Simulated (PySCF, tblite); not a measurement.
# C3H3NS: metal-cation adducts, NMR shifts, part 4 of 4

tblite 0.8.0 and PySCF 2.14.0. Atoms count from 0. The steps go on from the part before.

### Step 25. NMR shifts (C3H3CaNS (+2)): GIAO PBE0/pcSseg-1

Job settings and geometry (Å):

```
{"job": {"kind": "nmr", "xc": "PBE0", "basis": "pcSseg-1", "pop": false}, "charge": 2, "multiplicity": 1}
C     -0.322360    -0.594316    -0.150020
C      1.046153    -0.442032     0.090886
N      1.466903     0.823653     0.275587
S      0.144232     1.880936     0.152335
C     -0.952776     0.634463    -0.142973
H     -0.825871    -1.547563    -0.319948
H      1.757432    -1.274528     0.133100
H     -2.013970     0.854123    -0.299228
Ca     3.544496     1.556570     0.685095
```

With the program's defaults for keys left out, this is: GIAO PBE0/pcSseg-1 NMR shielding, non-relativistic, gas phase.

The log of the run:

```text
coarse grid: 10232 points
cycle   1  E = -1245.3943767492  dE =  1.509e+00  |g| = 3.163e-01  |ddm| = 3.702e+00
cycle   2  E = -1245.3900292160  dE =  4.348e-03  |g| = 3.676e-01  |ddm| = 7.997e-01
cycle   3  E = -1245.4242190777  dE = -3.419e-02  |g| = 8.005e-02  |ddm| = 4.327e-01
cycle   4  E = -1245.4257622282  dE = -1.543e-03  |g| = 3.185e-02  |ddm| = 1.056e-01
cycle   5  E = -1245.4259837538  dE = -2.215e-04  |g| = 1.248e-02  |ddm| = 3.410e-02
cycle   6  E = -1245.4260188311  dE = -3.508e-05  |g| = 2.343e-03  |ddm| = 1.061e-02
cycle   7  E = -1245.4260196738  dE = -8.427e-07  |g| = 1.332e-03  |ddm| = 2.392e-03
final grid: 85552 points
cycle   8  E = -1245.4475395427  dE = -1.271e-05  |g| = 7.718e-03  |ddm| = 2.383e-02
cycle   9  E = -1245.4475118926  dE =  2.765e-05  |g| = 1.241e-02  |ddm| = 1.864e-02
cycle  10  E = -1245.4475544075  dE = -4.251e-05  |g| = 1.040e-03  |ddm| = 1.315e-02
cycle  11  E = -1245.4475546611  dE = -2.536e-07  |g| = 4.119e-04  |ddm| = 1.173e-03
cycle  12  E = -1245.4475546956  dE = -3.450e-08  |g| = 9.079e-05  |ddm| = 3.084e-04
cycle  13  E = -1245.4475546969  dE = -1.243e-09  |g| = 5.292e-05  |ddm| = 1.132e-04
cycle  14  E = -1245.4475546976  dE = -7.371e-10  |g| = 9.692e-06  |ddm| = 4.900e-05
converged SCF energy = -1245.4475546976

GIAO shielding tensors (ppm)
atom      isotropic    diamagn.    paramagn.     s11        s22        s33       span
  0 C       50.043     250.115    -200.072    -18.958     21.612    147.475    166.433
  1 C       17.053     252.448    -235.395    -54.742    -20.930    126.831    181.573
  2 N      -26.934     331.602    -358.535   -172.428    -58.457    150.084    322.513
  3 S       46.994    1054.555   -1007.561   -130.312     82.661    188.632    318.944
  4 C       11.436     257.671    -246.235    -89.021    -17.509    140.839    229.860
  5 H       22.597      27.942      -5.346     18.812     23.643     25.335      6.524
  6 H       22.201      27.837      -5.636     18.789     22.102     25.713      6.924
  7 H       21.127      27.088      -5.960     18.751     20.418     24.213      5.462
  8 Ca    1263.669    1413.966    -150.296   1193.142   1194.634   1403.232    210.089
```

It took 26 s on 1 thread of Intel Xeon Platinum 8259CL at 2.50GHz, shared host; peak memory 0.74 GiB.

Shifts follow as δ = σ(reference) − σ, with reference shieldings (ppm) from runs at the same level and on the same kind of geometry: ¹H TMS 31.27, ¹³C TMS 184.4, ¹⁵N NH3 265.7, ³³S CS2 496. The references are single molecules in the gas phase, so shifts against H2O, NH3, PH3, H3PO4 or CFCl3 are not on the usual liquid scales and can be off by tens of ppm.

| atoms | environment | σ (ppm) | δ (ppm) |
| --- | --- | --- | --- |
| C4 | carbon bonded to C, S, H | 11.4 | 173.0 |
| C1 | carbon bonded to C, N, H | 17.1 | 167.4 |
| C0 | carbon bonded to 2 C, H | 50.0 | 134.4 |
| H7 | hydrogen on a carbon bonded to C, S | 21.13 | 10.14 |
| H6 | hydrogen on a carbon bonded to C, N | 22.20 | 9.07 |
| H5 | hydrogen on a carbon bonded to 2 C | 22.60 | 8.67 |
| N2 | nitrogen bonded to C, Ca, S | -26.9 | 292.6 |
| S3 | sulfur bonded to C, N | 47 | 449 |
| Ca8 | Ca bonded to N | 1264 | – |

Ring of atoms C0, C1, N2, S3, C4: NICS(0) -14.2, NICS(1) -12.2, NICS(1)zz -29.4 ppm (means of both faces).

### Step 26. NMR shifts (C₃H₃LiNS+): GIAO PBE0/pcSseg-1

Job settings and geometry (Å):

```
{"job": {"kind": "nmr", "xc": "PBE0", "basis": "pcSseg-1", "pop": false}, "charge": 1, "multiplicity": 1}
C     -0.357464    -0.611456    -0.077384
C      1.030751    -0.443115     0.092446
N      1.453408     0.812190     0.193708
S      0.150162     1.858260     0.084246
C     -0.983335     0.612659    -0.099486
H     -0.863136    -1.571211    -0.177506
H      1.753952    -1.262171     0.143275
H     -2.046716     0.828656    -0.216152
Li     3.242338     1.444643     0.433937
```

Level: GIAO PBE0/pcSseg-1 NMR shielding, non-relativistic, gas phase.

The log of the run:

```text
coarse grid: 8880 points
cycle   1  E = -575.9542391370  dE =  1.118e+00  |g| = 2.864e-01  |ddm| = 2.946e+00
cycle   2  E = -575.9398412681  dE =  1.440e-02  |g| = 3.756e-01  |ddm| = 5.533e-01
cycle   3  E = -575.9723043096  dE = -3.246e-02  |g| = 7.965e-02  |ddm| = 3.621e-01
cycle   4  E = -575.9735674277  dE = -1.263e-03  |g| = 4.024e-02  |ddm| = 9.578e-02
cycle   5  E = -575.9739815779  dE = -4.142e-04  |g| = 8.901e-03  |ddm| = 4.100e-02
cycle   6  E = -575.9739977209  dE = -1.614e-05  |g| = 4.984e-03  |ddm| = 1.268e-02
cycle   7  E = -575.9740036180  dE = -5.897e-06  |g| = 6.807e-04  |ddm| = 4.150e-03
final grid: 83328 points
cycle   8  E = -575.9974063377  dE = -3.070e-05  |g| = 1.108e-02  |ddm| = 3.090e-02
cycle   9  E = -575.9973583983  dE =  4.794e-05  |g| = 1.820e-02  |ddm| = 2.143e-02
cycle  10  E = -575.9974334173  dE = -7.502e-05  |g| = 2.114e-03  |ddm| = 1.438e-02
cycle  11  E = -575.9974345172  dE = -1.100e-06  |g| = 6.294e-04  |ddm| = 2.178e-03
cycle  12  E = -575.9974346180  dE = -1.008e-07  |g| = 1.328e-04  |ddm| = 7.074e-04
cycle  13  E = -575.9974346217  dE = -3.725e-09  |g| = 7.859e-05  |ddm| = 2.134e-04
cycle  14  E = -575.9974346232  dE = -1.450e-09  |g| = 1.593e-05  |ddm| = 6.845e-05
cycle  15  E = -575.9974346232  dE = -6.139e-11  |g| = 3.094e-06  |ddm| = 1.460e-05
converged SCF energy = -575.9974346232

GIAO shielding tensors (ppm)
atom      isotropic    diamagn.    paramagn.     s11        s22        s33       span
  0 C       52.837     251.990    -199.153    -21.675     31.171    149.014    170.689
  1 C       18.135     251.650    -233.515    -59.979    -10.536    124.920    184.899
  2 N      -10.102     328.412    -338.514   -142.540    -93.225    205.459    347.999
  3 S       67.876    1055.065    -987.189   -110.404    114.472    199.559    309.963
  4 C       19.830     258.672    -238.842    -83.899     -2.282    145.672    229.572
  5 H       23.198      29.270      -6.072     19.941     23.628     26.025      6.084
  6 H       22.564      28.209      -5.645     19.044     22.926     25.722      6.677
  7 H       21.903      28.559      -6.656     20.077     20.930     24.703      4.626
  8 Li      91.094      96.218      -5.124     84.619     87.727    100.935     16.316
```

Wall time 13 s (1 thread of Intel Xeon Platinum 8259CL at 2.50GHz, shared host); peak memory 0.57 GiB.

The references, computed at this level on geometries of the same kind, shield at (ppm): ¹H TMS 31.27, ¹³C TMS 184.4, ¹⁵N NH3 265.7, ³³S CS2 496. Their shielding less the atom's gives the shift. The references are single molecules in the gas phase, so shifts against H2O, NH3, PH3, H3PO4 or CFCl3 are not on the usual liquid scales and can be off by tens of ppm.

| atoms | environment | σ (ppm) | δ (ppm) |
| --- | --- | --- | --- |
| C1 | carbon bonded to C, N, H | 18.1 | 166.3 |
| C4 | carbon bonded to C, S, H | 19.8 | 164.6 |
| C0 | carbon bonded to 2 C, H | 52.8 | 131.6 |
| H7 | hydrogen on a carbon bonded to C, S | 21.90 | 9.36 |
| H6 | hydrogen on a carbon bonded to C, N | 22.56 | 8.70 |
| H5 | hydrogen on a carbon bonded to 2 C | 23.20 | 8.07 |
| N2 | nitrogen bonded to C, Li, S | -10.1 | 275.8 |
| S3 | sulfur bonded to C, N | 68 | 428 |
| Li8 | lithium bonded to N | 91.1 | – |

Ring of atoms C0, C1, N2, S3, C4: NICS(0) -13.9, NICS(1) -12.3, NICS(1)zz -31.2 ppm (means of both faces).

### Step 27. Spectra of the species

Job settings and geometry (Å):

```
{"job": {"kind": "mc", "partners": ["Ag+", "Ca2+", "Li+"], "geom": {"xc": "PBE0", "basis": "def2-SVP", "d3": "d3bj", "grid": 1}, "level": {"xc": "PBE0", "basis": "def2-TZVP", "d3": "d3bj"}, "spectra": true}, "charge": 0, "multiplicity": 1}
C     -0.397356    -0.625140    -0.093449
C      1.004740    -0.482199     0.103772
N      1.461297     0.742446     0.229999
S      0.201372     1.809254     0.116173
C     -0.994708     0.610037    -0.108383
H     -0.920784    -1.573137    -0.215814
H      1.715425    -1.312437     0.155970
H     -2.049852     0.849949    -0.239660
```

The log of the run:

```text
nmr c1cnsc1 +0: GIAO PBE0/pcSseg-1 NMR shielding, non-relativistic, gas phase
nmr c1cnsc1.[Ca+2] +2: GIAO PBE0/pcSseg-1 NMR shielding, non-relativistic, gas phase
nmr c1cnsc1.[Li+] +1: GIAO PBE0/pcSseg-1 NMR shielding, non-relativistic, gas phase
```

Run time: 50 s. Hardware: 1 thread of Intel Xeon Platinum 8259CL at 2.50GHz, shared host; peak memory 0.57 GiB.

This step only lists the spectra that were run on the species above.

### Step 28. What came out

The summary covers parts 1 to 4.

| quantity | value |
| --- | --- |
| strongest single infrared mode (GFN2-xTB) | 833 cm⁻¹, 38 km/mol |
| zero-point energy (GFN2-xTB) | 33.6 kcal/mol |
| point group | Cs |
| rotational constants (main isotopes) | 8.28, 5.82, 3.42 GHz |
| binding enthalpy (−ΔH), Ag+ at N2 (PBE0-D3(BJ)/def2-TZVP) | 207.4 kJ/mol |
| binding enthalpy (−ΔH), Ag+ at C0 (PBE0-D3(BJ)/def2-TZVP) | 147.3 kJ/mol |
| binding enthalpy (−ΔH), Ca2+ (PBE0-D3(BJ)/def2-TZVP) | 363.0 kJ/mol |
| binding enthalpy (−ΔH), Li+ (PBE0-D3(BJ)/def2-TZVP) | 183.1 kJ/mol |
| ¹³C shifts against TMS (PBE0/pcSseg-1) | 160.8, 156.0, 127.1 ppm |
| ¹H shifts against TMS (PBE0/pcSseg-1) | 8.52, 8.48, 7.24 ppm |
| ¹⁵N shifts against NH3 (PBE0/pcSseg-1) | 352.2 ppm |
| ³³S shifts against CS2 (PBE0/pcSseg-1) | 404 ppm |

What this shows: No mode is imaginary among the 18: a minimum at this level. The strongest single mode, at 833 cm⁻¹, moves mainly N2. Unscaled tight-binding wavenumbers are off by several per cent, some by more. Its intensities can rank the bands wrongly. Over 3 steps the energy fell by 0.045 eV; of the close pairs, N2–S3 changed most, 1.629 to 1.655 Å (PBE0/def2-SVP). No frequency check was run at this level, so the end point may be a saddle. Steps that list no spin-orbit terms leave them out, which matters at and beside the heavy atoms. At PBE0-D3(BJ)/def2-TZVP the binding enthalpy (−ΔH) runs from 147.3 kJ/mol (Ag+ at C0) to 363.0 kJ/mol (Ca2+). The driver flags rows whose values are rough: thermal terms taken from another structure (Ag+). At PBE0/pcSseg-1: The widest tensor belongs to N2: span 560 ppm, with a paramagnetic part of -413 ppm. NICS(1)zz of -32 ppm above the planar ring from C0 marks a diatropic (aromatic) ring current.
